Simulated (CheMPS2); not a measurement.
# DMRG/STO-3G run of SnH2F (SMILES [F][SnH2])

What is the vertical doublet–quartet gap of SnH2F at DMRG/STO-3G? 

The calculation is run with CheMPS2 1.8.12.

3 further runs of the same task are left out: 3 set aside as unsound or not needed.

## 1. The molecule

SnH2F has 4 atoms, charge 0, and is taken as a doublet. As SMILES, `[F][SnH2]`. The coordinates come from a PBE0-D4/def2-TZVP relaxation.

Bond lengths: F1–Sn2 1.932 Å, Sn2–H3 1.726 Å, Sn2–H4 1.726 Å. Angles: F1–Sn2–H3 103.3°, F1–Sn2–H4 103.3°, H3–Sn2–H4 113.3°.

## 2. A single-point energy at DMRG/STO-3G

Contents of prepare.py:

```python
import numpy as np
from pyscf import ao2mo, cc, dft, gto, lo, mcscf, mp, scf
from pyscf.tools import fcidump

mol = gto.M(atom="""
F     -1.552600    -0.190000     0.640700
Sn     0.028300    -0.242200    -0.468300
H      1.184100    -1.054400     0.524100
H      0.395700     1.426200    -0.716700
""", basis="sto-3g", charge=0, spin=1, verbose=3)
print("basis functions                = %d" % (mol.nao))
mf = scf.ROHF(mol)
mf.conv_tol = 1e-10
mf.max_cycle = 200
mf.kernel()
if not mf.converged:
    mf = mf.newton().run(mf.mo_coeff, mf.mo_occ)
print("SCF energy                     = %.10f" % (mf.e_tot))
# MP2, CCSD and CCSD(T) with the same frozen core
ref = scf.UHF(mol).run(mf.make_rdm1(), conv_tol=1e-10)
pt = mp.MP2(ref, frozen=19).run()
mycc = cc.CCSD(ref, frozen=19)
mycc.max_cycle = 150
mycc.kernel()
print("MP2 total energy               = %.10f" % (pt.e_tot))
if mycc.converged:
    print(f"CCSD total energy              = {mycc.e_tot:.10f}")
    print(f"CCSD(T) total energy           = {mycc.e_tot + mycc.ccsd_t():.10f}")
# a few density functionals on the same geometry and basis
ks = dft.UKS(mol, xc="revpbe").set(conv_tol=1e-9, verbose=3).run(mf.make_rdm1())
if ks.converged:
    print("E(revPBE)                      = %.8f" % (ks.e_tot))
ks = dft.UKS(mol, xc="tpss").set(conv_tol=1e-9, verbose=3).run(mf.make_rdm1())
if ks.converged:
    print("E(TPSS)                        = %.8f" % (ks.e_tot))
ks = dft.UKS(mol, xc="blyp").set(conv_tol=1e-9, verbose=3).run(mf.make_rdm1())
if ks.converged:
    print("E(BLYP)                        = %.8f" % (ks.e_tot))
ks = dft.UKS(mol, xc="hse06").set(conv_tol=1e-9, verbose=3).run(mf.make_rdm1())
if ks.converged:
    print(f"E(HSE06)                       = {ks.e_tot:.8f}")
# split localisation
mo = mf.mo_coeff.copy()
for a, b in ((19, 30), (31, 34)):
    if b - a > 1:
        mo[:, a:b] = lo.PM(mol, mo[:, a:b]).kernel()
mf.mo_coeff = mo
# write the integrals of the correlated orbitals
cas = mcscf.CASCI(mf, 15, 23)
h1, ecore = cas.get_h1eff()
fcidump.from_integrals("FCIDUMP", h1, cas.get_h2eff(), 15, 23, nuc=ecore, ms=1)
# exact diagonalisation in the same space
ci = mcscf.CASCI(mf, 15, (12, 11))
ci.fix_spin_(ss=0.75)
ci.fcisolver.conv_tol = 1e-10
ci.fcisolver.max_cycle = 200
ci.kernel()
print(f"FCI energy                     = {ci.e_tot:.10f}")
```

Contents of chemps2.input:

```
FCIDUMP = FCIDUMP
GROUP = 0
MULTIPLICITY = 2
NELECTRONS = 23
IRREP = 0
EXCITATION = 0
SWEEP_STATES = 37, 75, 150, 300, 300
SWEEP_ENERGY_CONV = 1e-04, 1e-04, 1e-04, 1e-04, 1e-06
SWEEP_MAX_SWEEPS = 3, 4, 4, 4, 6
SWEEP_NOISE_PREFAC = 0.5, 0.05, 0.05, 0.005, 0.0
SWEEP_DVDSON_RTOL = 3e-05, 3e-05, 3e-05, 3e-05, 3e-06
NOCC = 0
NACT = 15
NVIR = 0
MOLCAS_FIEDLER = TRUE
PRINT_CORR = TRUE
TMP_FOLDER = .
```

Run with:

```sh
$ python prepare.py && chemps2 --file=chemps2.input
```

Log:

```text
$ python prepare.py
basis functions                = 34
converged SCF energy = -6062.45026233754
SCF energy                     = -6062.4502623375
converged SCF energy = -6062.45067041945  <S^2> = 0.75301105  2S+1 = 2.0030088
E(UMP2) = -6062.49713566122  E_corr = -0.046465241774546
E(SCS-UMP2) = -6062.50297461838  E_corr = -0.0523041989296576
E(UCCSD) = -6062.517637632961  E_corr = -0.0669672135146213
MP2 total energy               = -6062.4971356612
CCSD total energy              = -6062.5176376330
UCCSD(T) correction = -0.00266799923432527
CCSD(T) total energy           = -6062.5203056322
converged SCF energy = -6064.49402566673  <S^2> = 0.75051748  2S+1 = 2.0005174
E(revPBE)                      = -6064.49402567
converged SCF energy = -6064.608577932  <S^2> = 0.750724  2S+1 = 2.0007239
E(TPSS)                        = -6064.60857793
converged SCF energy = -6064.69178673642  <S^2> = 0.75034438  2S+1 = 2.0003444
E(BLYP)                        = -6064.69178674
converged SCF energy = -6064.43606884455  <S^2> = 0.7514219  2S+1 = 2.0014214
E(HSE06)                       = -6064.43606884
CASCI E = -6062.52129077541  E(CI) = -131.538787963995  S^2 = 0.7500000
FCI energy                     = -6062.5212907754

$ chemps2 --file=chemps2.input

Running chemps2 version 1.8.12 () with the following options:

   FCIDUMP            = FCIDUMP
   GROUP              = c1
   MULTIPLICITY       = 2
   NELECTRONS         = 23
   IRREP              = A
   EXCITATION         = 0
   SWEEP_STATES       = [ 37 ; 75 ; 150 ; 300 ; 300 ]
   SWEEP_ENERGY_CONV  = [ 0.0001 ; 0.0001 ; 0.0001 ; 0.0001 ; 1e-06 ]
   SWEEP_MAX_SWEEPS   = [ 3 ; 4 ; 4 ; 4 ; 6 ]
   SWEEP_NOISE_PREFAC = [ 0.5 ; 0.05 ; 0.05 ; 0.005 ; 0 ]
   SWEEP_DVDSON_RTOL  = [ 3e-05 ; 3e-05 ; 3e-05 ; 3e-05 ; 3e-06 ]
   NOCC               = [ 0 ]
   NACT               = [ 15 ]
   NVIR               = [ 0 ]
   MOLCAS_2RDM        =
   MOLCAS_3RDM        =
   MOLCAS_F4RDM       =
   MOLCAS_FOCK        =
   MOLCAS_FIEDLER     = TRUE
   MOLCAS_MPS         = FALSE
   MOLCAS_STATE_AVG   = FALSE
   PRINT_CORR         = TRUE
   TMP_FOLDER         = .

CheMPS2::Hamiltonian : Reading FCIDUMP file FCIDUMP
CheMPS2::Hamiltonian : Finished reading FCIDUMP file FCIDUMP
   EdmistonRuedenberg::FiedlerGlobal : Cost function at start = 119.088319039645
   EdmistonRuedenberg::FiedlerGlobal : Cost function at end   = 30.2242438919923
   EdmistonRuedenberg::FiedlerGlobal : Reordering = [ 7, 0, 8, 9, 12, 11, 10, 6, 13, 14, 2, 1, 4, 3, 5 ].

   CheMPS2: a spin-adapted implementation of DMRG for ab initio quantum chemistry

   Stats: nIt(DAVIDSON) = 24
Energy at sites (13, 14) is -6049.49310649565
   Stats: nIt(DAVIDSON) = 48
Energy at sites (12, 13) is -6056.3747957372
   Stats: nIt(DAVIDSON) = 61
Energy at sites (11, 12) is -6058.1542228927
   Stats: nIt(DAVIDSON) = 30
Energy at sites (10, 11) is -6059.21846357997
   Stats: nIt(DAVIDSON) = 25
Energy at sites (9, 10) is -6060.6227138112
   Stats: nIt(DAVIDSON) = 16
Energy at sites (8, 9) is -6061.50575306353
   Stats: nIt(DAVIDSON) = 14
Energy at sites (7, 8) is -6061.59814712258
   Stats: nIt(DAVIDSON) = 15
Energy at sites (6, 7) is -6061.85824315451
   Stats: nIt(DAVIDSON) = 12
Energy at sites (5, 6) is -6062.1361526394
   Stats: nIt(DAVIDSON) = 17
Energy at sites (4, 5) is -6062.49420880971
   Stats: nIt(DAVIDSON) = 15
Energy at sites (3, 4) is -6062.51506896692
   Stats: nIt(DAVIDSON) = 8
Energy at sites (2, 3) is -6062.51377182878
   Stats: nIt(DAVIDSON) = 1
Energy at sites (1, 2) is -6062.51377182878
******************************************************************
***  Information on left sweep 0 of instruction 0:
***     Elapsed wall time        = 3.599788 seconds
***     Minimum energy           = -6062.51506896692
***     Maximum discarded weight = 0
******************************************************************
   Stats: nIt(DAVIDSON) = 1
Energy at sites (0, 1) is -6062.51377182878
   Stats: nIt(DAVIDSON) = 1
Energy at sites (1, 2) is -6062.51377182878
   Stats: nIt(DAVIDSON) = 1
Energy at sites (2, 3) is -6062.51377182878
   Stats: nIt(DAVIDSON) = 11
Energy at sites (3, 4) is -6062.5150689666
   Stats: nIt(DAVIDSON) = 9
Energy at sites (4, 5) is -6062.51780696739
   Stats: nIt(DAVIDSON) = 10
Energy at sites (5, 6) is -6062.51939446951
   Stats: nIt(DAVIDSON) = 7
Energy at sites (6, 7) is -6062.51983512483
   Stats: nIt(DAVIDSON) = 6
Energy at sites (7, 8) is -6062.52012684775
   Stats: nIt(DAVIDSON) = 5
Energy at sites (8, 9) is -6062.52020988724
   Stats: nIt(DAVIDSON) = 5
Energy at sites (9, 10) is -6062.52033984945
   Stats: nIt(DAVIDSON) = 4
Energy at sites (10, 11) is -6062.52043225429
   Stats: nIt(DAVIDSON) = 4
Energy at sites (11, 12) is -6062.52045404046
   Stats: nIt(DAVIDSON) = 1
Energy at sites (12, 13) is -6062.52045404046
******************************************************************
***  Information on right sweep 0 of instruction 0:
***     Elapsed wall time        = 0.914951 seconds
***     Minimum energy           = -6062.52045404046
***     Maximum discarded weight = 1.57886520907372e-05
[... 6 lines left out ...]
***     Minimum energy           = -6062.52098669716
***     Maximum discarded weight = 4.35672765781587e-05
[... 5 lines left out ...]
***     Minimum energy           = -6062.52102124887
***     Maximum discarded weight = 4.32153081944138e-05
[... 6 lines left out ...]
***     Minimum energy           = -6062.52103634109
***     Maximum discarded weight = 4.40066625225983e-05
[... 5 lines left out ...]
***     Minimum energy           = -6062.52103590603
***     Maximum discarded weight = 4.40616913354741e-05
[... 7 lines left out ...]
***     Maximum discarded weight during the last sweep     = 4.40616913354741e-05
[... 5 lines left out ...]
***     Minimum energy           = -6062.52122771189
***     Maximum discarded weight = 2.1136302719775e-06
[... 5 lines left out ...]
***     Minimum energy           = -6062.52125910146
***     Maximum discarded weight = 4.04818114212328e-06
[... 6 lines left out ...]
***     Minimum energy           = -6062.52126413279
***     Maximum discarded weight = 4.38738137806474e-06
[... 5 lines left out ...]
***     Minimum energy           = -6062.52126413548
***     Maximum discarded weight = 4.3853634988105e-06
[... 7 lines left out ...]
***     Maximum discarded weight during the last sweep     = 4.3853634988105e-06
[... 5 lines left out ...]
***     Minimum energy           = -6062.52128718563
***     Maximum discarded weight = 8.55495761364076e-08
[... 5 lines left out ...]
***     Minimum energy           = -6062.52128929316
***     Maximum discarded weight = 2.51108405094367e-07
[... 7 lines left out ...]
***     Maximum discarded weight during the last sweep     = 2.51108405094367e-07
[... 5 lines left out ...]
***     Minimum energy           = -6062.52129071358
***     Maximum discarded weight = 1.174159851811e-09
[... 5 lines left out ...]
***     Minimum energy           = -6062.52129076014
***     Maximum discarded weight = 3.12553401449066e-09
[... 7 lines left out ...]
***     Maximum discarded weight during the last sweep     = 3.12553401449066e-09
[... 5 lines left out ...]
***     Minimum energy           = -6062.52129076492
***     Maximum discarded weight = 3.1702588711003e-09
[... 5 lines left out ...]
***     Minimum energy           = -6062.52129076496
***     Maximum discarded weight = 3.16772083095878e-09
[... 6 lines left out ...]
***     Minimum energy encountered during the last sweep   = -6062.52129076496
***     Maximum discarded weight during the last sweep     = 3.16772083095878e-09
******************************************************************
********************************************
***  2-RDM and Correlations calculation  ***
********************************************
   N(N-1)                     = 506
   Double trace of DMRG 2-RDM = 506.000000000001
   Econst + 0.5 * trace(2DM-A * Ham) = -6062.52129075443
   NOON of irrep A = [ 1.99995170291547 , 1.99995054391238 , 1.99992196869325 , 1.99981256173967 , 1.99980658845305 , 1.99958129155625 , 1.99538632187255 , 1.98580813343362 , 1.97747062054987 , 1.96280791216407 , 1.94556828455494 , 1.01143903290043 , 0.0545072059545573 , 0.0365514473645801 , 0.0314363839353448 ].
   Single-orbital entropies (Hamiltonian index order is used!) = [ 0.0321413078132181 , 0.00249310864465468 , 0.00321910254541452 , 0.00118624668689621 , 0.00109386090006664 , 0.00111665095836579 , 0.107480303515047 , 0.0373221446451854 , 0.112973177581947 , 0.173329023922625 , 0.10748810144358 , 0.817184545299445 , 0.196903682695656 , 0.123224671300103 , 0.123217714601525 ].
   Idistance(0) = 0.899428344450811
   Idistance(1) = 2.06572562837091
   Idistance(2) = 7.01472033273423
***************************************************
***  Timing information 2-RDM and Correlations  ***
***************************************************
***     Elapsed wall time        = 2.243549 seconds
***************************************************
--------------------------------------------------------
Spin correlation function = 4 * ( < S_i^z S_j^z > - < S_i^z > * < S_j^z > )
Hamiltonian index order is used!

   Columns 1 to 8

    0.003987   -0.000002   -0.000003   -0.000000   -0.000001   -0.000000   -0.000098    0.000011
   -0.000002    0.000234   -0.000007   -0.000004   -0.000002    0.000000   -0.000037   -0.000002
   -0.000003   -0.000007    0.000311   -0.000000   -0.000002   -0.000003   -0.000002   -0.000002
[... 11 lines of this table left out ...]
   -0.000094   -0.000019   -0.000028   -0.000004   -0.000026   -0.000020    0.000338   -0.002015

   Columns 9 to 15

   -0.000015   -0.001802   -0.000098   -0.000773   -0.001182   -0.000094   -0.000094
   -0.000002   -0.000023   -0.000002   -0.000035   -0.000026   -0.000041   -0.000019
   -0.000005   -0.000040   -0.000043   -0.000059   -0.000044   -0.000020   -0.000028
[... 11 lines of this table left out ...]
   -0.000971   -0.000076   -0.000480    0.000145   -0.000943   -0.000826    0.008030

--------------------------------------------------------
Spin-flip correlation function = < S_i^+ S_j^- > + < S_i^- S_j^+ >
Hamiltonian index order is used!

   Columns 1 to 8

    0.003987   -0.000002   -0.000003   -0.000000   -0.000001   -0.000000   -0.000098    0.000011
   -0.000002    0.000234   -0.000007   -0.000004   -0.000002    0.000000   -0.000037   -0.000002
   -0.000003   -0.000007    0.000311   -0.000000   -0.000002   -0.000003   -0.000002   -0.000002
[... 11 lines of this table left out ...]
   -0.000094   -0.000019   -0.000028   -0.000004   -0.000026   -0.000020    0.000338   -0.002015

   Columns 9 to 15

   -0.000015   -0.001802   -0.000098   -0.000773   -0.001182   -0.000094   -0.000094
   -0.000002   -0.000023   -0.000002   -0.000035   -0.000026   -0.000041   -0.000019
   -0.000005   -0.000040   -0.000043   -0.000059   -0.000044   -0.000020   -0.000028
[... 11 lines of this table left out ...]
   -0.000971   -0.000076   -0.000480    0.000145   -0.000943   -0.000826    0.008030

--------------------------------------------------------
Density correlation function = < n_i n_j > - < n_i > * < n_j >
Hamiltonian index order is used!

   Columns 1 to 8

    0.005486    0.000004    0.000006    0.000001    0.000002    0.000002    0.000111    0.000246
    0.000004    0.000280    0.000009    0.000004    0.000004    0.000006    0.000045    0.000003
    0.000006    0.000009    0.000372    0.000009    0.000004    0.000004    0.000043    0.000004
[... 11 lines of this table left out ...]
   -0.000445   -0.000168   -0.000066   -0.000059   -0.000061   -0.000072   -0.052030   -0.002956

   Columns 9 to 15

    0.000806    0.001730    0.000111   -0.000974   -0.006642   -0.000445   -0.000445
    0.000012    0.000034    0.000050   -0.000032   -0.000159   -0.000092   -0.000168
    0.000025    0.000053    0.000050   -0.000059   -0.000266   -0.000187   -0.000066
[... 11 lines of this table left out ...]
   -0.001730   -0.003662   -0.002395   -0.001313    0.003288    0.001323    0.060347

--------------------------------------------------------
Singlet diradical correlation function = < d_i,up d_j,down > + < d_i,down d_j,up > - < d_i,up > * < d_j,down > - < d_i,down > * < d_j,up >
Hamiltonian index order is used!

   Columns 1 to 8

   -0.000008    0.000003    0.000004    0.000001    0.000001    0.000001    0.000104    0.000114
    0.000003   -0.000000    0.000008    0.000004    0.000003    0.000003    0.000043    0.000002
    0.000004    0.000008   -0.000000    0.000005    0.000003    0.000003    0.000023    0.000003
[... 11 lines of this table left out ...]
    0.000220    0.000058    0.000042    0.000022    0.000036    0.000034    0.000625    0.002113

   Columns 9 to 15

    0.000404    0.001835    0.000104   -0.000161    0.001548    0.000220    0.000220
    0.000007    0.000030    0.000026   -0.000008    0.000054    0.000057    0.000058
    0.000015    0.000049    0.000049   -0.000009    0.000092    0.000064    0.000042
[... 11 lines of this table left out ...]
    0.001161    0.001296    0.000749   -0.001897    0.001973    0.001063   -0.000032

--------------------------------------------------------
Two-orbital mutual information = 0.5 * ( s1(i) + s1(j) - s2(i,j) ) * ( 1 - delta(i,j) )
Hamiltonian index order is used!

   Columns 1 to 8

    0           0.000074    0.000152    0.000015    0.000009    0.000010    0.000380    0.000349
    0.000074    0           0.000031    0.000037    0.000017    0.000033    0.000131    0.000023
    0.000152    0.000031    0           0.000023    0.000020    0.000020    0.000070    0.000022
[... 11 lines of this table left out ...]
    0.000356    0.000235    0.000082    0.000088    0.000115    0.000112    0.066688    0.005961

   Columns 9 to 15

    0.001113    0.006825    0.000338    0.001489    0.009476    0.000356    0.000356
    0.000008    0.000115    0.000093    0.000054    0.000163    0.000137    0.000235
    0.000035    0.000193    0.000139    0.000085    0.000302    0.000247    0.000082
[... 11 lines of this table left out ...]
    0.002349    0.003337    0.002071    0.007800    0.004171    0.002288    0

--------------------------------------------------------
```

Run time: 53 s. Hardware: 1 thread of Intel Xeon 6975P-C (Granite Rapids), shared host; peak memory 0.27 GiB.

(Continued in part 2 of 2.)
